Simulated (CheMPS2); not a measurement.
# DMRG/STO-3G run of KCl (SMILES [Cl][K])

What is the vertical ionisation energy of KCl at DMRG/STO-3G? 

The results are computed with CheMPS2 1.8.12.

2 further runs of the same task are left out: 2 set aside as unsound or not needed.

### Step 1. The system as given

KCl has 2 atoms, charge 0, and is taken as a singlet. As SMILES, `[Cl][K]`. The shape is that of a PBE0-D4/def2-TZVP optimisation.

Bond lengths: Cl1–K2 2.684 Å.

### Step 2. The energy at DMRG/STO-3G

Contents of integrals.py:

```python
import numpy as np
from pyscf import ao2mo, cc, dft, gto, lo, mcscf, mp, scf
from pyscf.tools import fcidump

mol = gto.M(atom="""
Cl     1.142550    -0.405560     0.575750
K     -1.142550     0.405560    -0.575750
""", basis="sto-3g", verbose=4, max_memory=2000)
print("basis functions: %d" % (mol.nao))
mf = scf.RHF(mol)
mf.conv_tol = 1e-10
mf.max_cycle = 200
mf.kernel()
if not mf.converged:
    mf = mf.newton().run(mf.mo_coeff, mf.mo_occ)
print("E(HF): %.10f" % (mf.e_tot))
# MP2, CCSD and CCSD(T) with the same frozen core
ref = mf
pt = mp.MP2(ref, frozen=10).run()
mycc = cc.CCSD(ref, frozen=10)
mycc.max_cycle = 150
mycc.kernel()
print(f"E(MP2): {pt.e_tot:.10f}")
if mycc.converged:
    print(f"CCSD total energy: {mycc.e_tot:.10f}")
    print("E(CCSD(T)): %.10f" % (mycc.e_tot + mycc.ccsd_t()))
    print("T1: %.4f" % (mycc.get_t1_diagnostic()))
# a few density functionals on the same geometry and basis
ks = dft.RKS(mol, xc="tpssh").set(conv_tol=1e-9, verbose=3).run()
if ks.converged:
    print("E(TPSSh): %.8f" % (ks.e_tot))
ks = dft.RKS(mol, xc="r2scan").set(conv_tol=1e-9, verbose=3).run()
if ks.converged:
    print(f"E(r2SCAN): {ks.e_tot:.8f}")
ks = dft.RKS(mol, xc="tpss").set(conv_tol=1e-9, verbose=3).run()
if ks.converged:
    print("E(TPSS): %.8f" % (ks.e_tot))
ks = dft.RKS(mol, xc="lda,vwn5").set(conv_tol=1e-9, verbose=3).run()
if ks.converged:
    print("E(SVWN5): %.8f" % (ks.e_tot))
ks = dft.RKS(mol, xc="blyp").set(conv_tol=1e-9, verbose=3).run()
if ks.converged:
    print(f"E(BLYP): {ks.e_tot:.8f}")
# localise doubly occupied and virtual orbitals apart
mo = mf.mo_coeff.copy()
for a, b in ((10, 18), (18, 22)):
    if b - a > 1:
        mo[:, a:b] = lo.PM(mol, mo[:, a:b]).kernel()
mf.mo_coeff = mo
# write the integrals of the correlated orbitals
cas = mcscf.CASCI(mf, 12, 16)
h1, ecore = cas.get_h1eff()
fcidump.from_integrals("FCIDUMP", h1, cas.get_h2eff(), 12, 16, nuc=ecore, ms=0)
# exact diagonalisation in the same space
ci = mcscf.CASCI(mf, 12, (8, 8))
ci.fix_spin_(ss=0)
ci.fcisolver.conv_tol = 1e-10
ci.fcisolver.max_cycle = 200
ci.kernel()
print(f"exact diagonalisation: {ci.e_tot:.10f}")
```

Contents of dmrg.input:

```
FCIDUMP = FCIDUMP
GROUP = 0
MULTIPLICITY = 1
NELECTRONS = 16
IRREP = 0
EXCITATION = 0
SWEEP_STATES = 50, 100, 100
SWEEP_ENERGY_CONV = 1e-04, 1e-04, 1e-06
SWEEP_MAX_SWEEPS = 2, 4, 6
SWEEP_NOISE_PREFAC = 0.05, 0.005, 0.0
SWEEP_DVDSON_RTOL = 3e-04, 3e-04, 3e-05
NOCC = 0
NACT = 12
NVIR = 0
MOLCAS_FIEDLER = TRUE
PRINT_CORR = TRUE
TMP_FOLDER = .
```

The run is started by

```
$ python integrals.py && chemps2 --file=dmrg.input
```

The log of the run:

```text
$ python integrals.py

[INPUT] verbose = 4
[INPUT] num. atoms = 2
[INPUT] num. electrons = 36
[INPUT] charge = 0
[INPUT] spin (= nelec alpha-beta = 2S) = 0
[INPUT] symmetry False subgroup None
[INPUT] Mole.unit = angstrom
[INPUT] Symbol           X                Y                Z      unit          X                Y                Z       unit  Magmom
[INPUT]  1 Cl     1.142550000000  -0.405560000000   0.575750000000 AA    2.159106583622  -0.766397327079   1.088009816218 Bohr   0.0
[INPUT]  2 K     -1.142550000000   0.405560000000  -0.575750000000 AA   -2.159106583622   0.766397327079  -1.088009816218 Bohr   0.0

nuclear repulsion = 63.6751665838973
number of shells = 12
number of NR pGTOs = 66
number of NR cGTOs = 22
basis = sto-3g
ecp = {}
CPU time:         1.12
basis functions: 22

******** <class 'pyscf.scf.hf.RHF'> ********
method = RHF
initial guess = minao
damping factor = 0
level_shift factor = 0
DIIS = <class 'pyscf.scf.diis.CDIIS'>
diis_start_cycle = 1
diis_space = 8
diis_damp = 0
SCF conv_tol = 1e-10
SCF conv_tol_grad = None
SCF max_cycles = 200
direct_scf = True
direct_scf_tol = 1e-13
chkfile to save SCF result = tmp9hky2upy
max_memory 2000 MB (current use 108 MB)
Set gradient conv threshold to 1e-05
Initial guess from minao.
[... 55 lines left out ...]
CCSD converged
[... 26 lines left out ...]
converged SCF energy = -1049.00877754506
[... 32 lines left out ...]
converged SCF energy = -1048.94047173499
[... 140 lines left out ...]
***     Minimum energy           = -1047.75320400544
[... 26 lines left out ...]
***     Maximum discarded weight = 2.18243347786937e-06
[... 13 lines left out ...]
***     Minimum energy           = -1047.7596319362
[... 14 lines left out ...]
***     Minimum energy           = -1047.75965438509
[... 7 lines left out ...]
***     Maximum discarded weight = 9.60978940688104e-08
[... 14 lines left out ...]
***     Maximum discarded weight = 1.01625271090175e-07
[... 14 lines left out ...]
***     Maximum discarded weight during the last sweep     = 1.13464205349517e-07
[... 78 lines left out ...]
Singlet diradical correlation function = < d_i,up d_j,down > + < d_i,down d_j,up > - < d_i,up > * < d_j,down > - < d_i,down > * < d_j,up >
Hamiltonian index order is used!

   Columns 1 to 8

   -0.000000    0.000227    0.000236    0.000235    0.000001    0.000021    0.000003    0.000003
    0.000227   -0.000004    0.000631    0.000627    0.000004    0.000109    0.000011    0.000011
    0.000236    0.000631   -0.000004    0.000660    0.000006    0.000089    0.000011    0.000014
[... 8 lines of this table left out ...]
    0.000137    0.001714    0.000532    0.000651    0.000108    0.000475    0.000022    0.000022

   Columns 9 to 12

    0.000735    0.000108    0.000108    0.000137
    0.000215    0.000494    0.000752    0.001714
    0.000269    0.000863    0.001625    0.000532
[... 8 lines of this table left out ...]
    0.000509    0.000688    0.000688   -0.000005

--------------------------------------------------------
Two-orbital mutual information = 0.5 * ( s1(i) + s1(j) - s2(i,j) ) * ( 1 - delta(i,j) )
Hamiltonian index order is used!

   Columns 1 to 8

    0           0.000719    0.000731    0.000732    0.000014    0.000126    0.000018    0.000018
    0.000719    0           0.002318    0.002298    0.000013    0.000332    0.000020    0.000021
    0.000731    0.002318    0           0.002449    0.000017    0.000259    0.000021    0.000139
[... 8 lines of this table left out ...]
    0.000844    0.009267    0.002644    0.003180    0.000357    0.002402    0.000058    0.000058

   Columns 9 to 12

    0.002441    0.000755    0.000755    0.000844
    0.000632    0.002273    0.003382    0.009267
    0.000749    0.003966    0.008154    0.002644
[... 8 lines of this table left out ...]
    0.001591    0.002104    0.002104    0

--------------------------------------------------------
```

It took 26 s on 1 thread of Intel Xeon Platinum 8259CL at 2.50GHz (Skylake/Cascade Lake), shared host; peak memory 0.18 GiB.

### Step 3. The doublet cation: a single-point energy at DMRG/STO-3G

Contents of integrals.py:

```python
import numpy as np
from pyscf import ao2mo, cc, dft, gto, lo, mcscf, mp, scf
from pyscf.tools import fcidump

mol = gto.M(atom="""
Cl
K 1 2.684316
""", basis="sto-3g", charge=1, spin=1, verbose=4)
print("basis functions          = %d" % (mol.nao))
mf = scf.ROHF(mol)
mf.conv_tol = 1e-10
mf.max_cycle = 200
mf.kernel()
if not mf.converged:
    mf = mf.newton().run(mf.mo_coeff, mf.mo_occ)
print("reference energy         = %.10f" % (mf.e_tot))
# single-reference ladder for comparison
ref = scf.UHF(mol).run(mf.make_rdm1(), conv_tol=1e-10)
pt = mp.MP2(ref, frozen=10).run()
mycc = cc.CCSD(ref, frozen=10)
mycc.max_cycle = 150
mycc.kernel()
print("E(MP2)                   = %.10f" % (pt.e_tot))
if mycc.converged:
    print(f"CCSD total energy        = {mycc.e_tot:.10f}")
    print("CCSD(T) total energy     = %.10f" % (mycc.e_tot + mycc.ccsd_t()))
# a few density functionals on the same geometry and basis
ks = dft.UKS(mol, xc="tpssh").set(conv_tol=1e-9, verbose=3).run(mf.make_rdm1())
if ks.converged:
    print("E(TPSSh)                 = %.8f" % (ks.e_tot))
ks = dft.UKS(mol, xc="r2scan").set(conv_tol=1e-9, verbose=3).run(mf.make_rdm1())
if ks.converged:
    print(f"E(r2SCAN)                = {ks.e_tot:.8f}")
ks = dft.UKS(mol, xc="tpss").set(conv_tol=1e-9, verbose=3).run(mf.make_rdm1())
if ks.converged:
    print("E(TPSS)                  = %.8f" % (ks.e_tot))
ks = dft.UKS(mol, xc="lda,vwn5").set(conv_tol=1e-9, verbose=3).run(mf.make_rdm1())
if ks.converged:
    print("E(SVWN5)                 = %.8f" % (ks.e_tot))
ks = dft.UKS(mol, xc="blyp").set(conv_tol=1e-9, verbose=3).run(mf.make_rdm1())
if ks.converged:
    print("E(BLYP)                  = %.8f" % (ks.e_tot))
# split localisation
mo = mf.mo_coeff.copy()
for a, b in ((10, 17), (18, 22)):
    if b - a > 1:
        mo[:, a:b] = lo.Boys(mol, mo[:, a:b]).kernel()
mf.mo_coeff = mo
# FCIDUMP for the DMRG program
cas = mcscf.CASCI(mf, 12, 15)
h1, ecore = cas.get_h1eff()
fcidump.from_integrals("FCIDUMP", h1, cas.get_h2eff(), 12, 15, nuc=ecore, ms=1)
# FCI check
ci = mcscf.CASCI(mf, 12, (8, 7))
ci.fix_spin_(ss=0.75)
ci.fcisolver.conv_tol = 1e-10
ci.fcisolver.max_cycle = 200
ci.kernel()
print(f"E(FCI)                   = {ci.e_tot:.10f}")
```

Contents of dmrg.input:

```
FCIDUMP = FCIDUMP
GROUP = 0
MULTIPLICITY = 2
NELECTRONS = 15
IRREP = 0
EXCITATION = 0
SWEEP_STATES = 50, 100, 100
SWEEP_ENERGY_CONV = 1e-05, 1e-05, 1e-07
SWEEP_MAX_SWEEPS = 3, 4, 6
SWEEP_NOISE_PREFAC = 0.05, 0.005, 0.0
SWEEP_DVDSON_RTOL = 1e-04, 1e-04, 1e-05
NOCC = 0
NACT = 12
NVIR = 0
MOLCAS_FIEDLER = TRUE
PRINT_CORR = TRUE
TMP_FOLDER = .
```

The run is started by

```
$ python integrals.py && chemps2 --file=dmrg.input
```

The log of the run:

```text
$ python integrals.py

[INPUT] verbose = 4
[INPUT] num. atoms = 2
[INPUT] num. electrons = 35
[INPUT] charge = 1
[INPUT] spin (= nelec alpha-beta = 2S) = 1
[INPUT] symmetry False subgroup None
[INPUT] Mole.unit = angstrom
[INPUT] Symbol           X                Y                Z      unit          X                Y                Z       unit  Magmom
[INPUT]  1 Cl     0.000000000000   0.000000000000   0.000000000000 AA    0.000000000000   0.000000000000   0.000000000000 Bohr   0.0
[INPUT]  2 K      2.684316000000   0.000000000000   0.000000000000 AA    5.072622071788   0.000000000000   0.000000000000 Bohr   0.0

nuclear repulsion = 63.6751556549825
number of shells = 12
number of NR pGTOs = 66
number of NR cGTOs = 22
basis = sto-3g
ecp = {}
CPU time:         0.99
basis functions          = 22

******** <class 'pyscf.scf.rohf.ROHF'> ********
method = ROHF
initial guess = minao
damping factor = 0
level_shift factor = 0
DIIS = <class 'pyscf.scf.diis.CDIIS'>
diis_start_cycle = 1
diis_space = 8
diis_damp = 0
SCF conv_tol = 1e-10
SCF conv_tol_grad = None
SCF max_cycles = 200
direct_scf = True
direct_scf_tol = 1e-13
chkfile to save SCF result = tmpoxyct08n
max_memory 1800 MB (current use 108 MB)
num. doubly occ = 17  num. singly occ = 1
Set gradient conv threshold to 1e-05
[... 20 lines left out ...]
reference energy         = -1047.5449703185
[... 93 lines left out ...]
converged SCF energy = -1048.82713495506  <S^2> = 0.75002308  2S+1 = 2.0000231
[... 40 lines left out ...]
WARN: HOMO -0.375695450526731 >= LUMO -0.42090272368581
[... 11 lines left out ...]
SCF not converged.
[... 145 lines left out ...]
***     Minimum energy           = -1047.55684718626
[... 40 lines left out ...]
***     Minimum energy           = -1047.57308312588
[... 23 lines left out ...]
***     Maximum discarded weight during the last sweep     = 2.67509721216174e-06
[... 21 lines left out ...]
***     Maximum discarded weight = 6.64552792395619e-08
[... 27 lines left out ...]
***     Minimum energy           = -1047.57310060176
[... 22 lines left out ...]
***     Minimum energy           = -1047.57310072061
[... 21 lines left out ...]
***     Minimum energy           = -1047.57310109795
[... 23 lines left out ...]
***     Maximum discarded weight during the last sweep     = 8.4694664633964e-08
[... 78 lines left out ...]
Singlet diradical correlation function = < d_i,up d_j,down > + < d_i,down d_j,up > - < d_i,up > * < d_j,down > - < d_i,down > * < d_j,up >
Hamiltonian index order is used!

   Columns 1 to 8

   -0.000001    0.000001    0.000262    0.000260    0.000239    0.000000    0.000001    0.000009
    0.000001   -0.000000    0.000009    0.000002    0.000004    0.000006    0.000001    0.000100
    0.000262    0.000009   -0.000004    0.000628    0.000568    0.000001   -0.000118    0.000041
[... 8 lines of this table left out ...]
    0.000107    0.000081    0.000406    0.000396    0.002119    0.000023    0.000156    0.000556

   Columns 9 to 12

    0.000897    0.000116    0.000116    0.000107
    0.000062    0.000022    0.000005    0.000081
    0.000166    0.002456    0.000419    0.000406
[... 8 lines of this table left out ...]
    0.000458    0.000597    0.000610   -0.000005

--------------------------------------------------------
Two-orbital mutual information = 0.5 * ( s1(i) + s1(j) - s2(i,j) ) * ( 1 - delta(i,j) )
Hamiltonian index order is used!

   Columns 1 to 8

    0           0.000005    0.000807    0.000816    0.000749    0.000004    0.000000    0.000060
    0.000005    0           0.000022    0.000003    0.000019    0.000015    0.000117    0.000520
    0.000807    0.000022    0           0.002351    0.002099    0.000168    0.001080    0.000115
[... 8 lines of this table left out ...]
    0.000773    0.000572    0.002082    0.002098    0.011645    0.000041    0.000057    0.004134

   Columns 9 to 12

    0.003860    0.000885    0.000887    0.000773
    0.000452    0.000115    0.000011    0.000572
    0.000933    0.014522    0.002344    0.002082
[... 8 lines of this table left out ...]
    0.001323    0.002096    0.002190    0

--------------------------------------------------------
```

Wall time 67 s (1 thread of Intel Xeon Platinum 8259CL at 2.50GHz (Skylake/Cascade Lake), shared host); peak memory 0.19 GiB.

### Step 4. Outcome

At DMRG/STO-3G, 10 core orbitals frozen:

| quantity | value |
| --- | --- |
| run 1, DMRG/STO-3G: total energy | -1047.75966 Eh |
| run 1, DMRG/STO-3G: T1 diagnostic of the CCSD step | 0.011 |
| doublet cation: total energy | -1047.57310 Eh |
| vertical ionisation energy (to the doublet cation) | 5.076 eV |

What this shows: Removing an electron at fixed nuclei costs 5.08 eV (117 kcal/mol). In a minimal basis such a difference can be off by several eV, whatever the method.
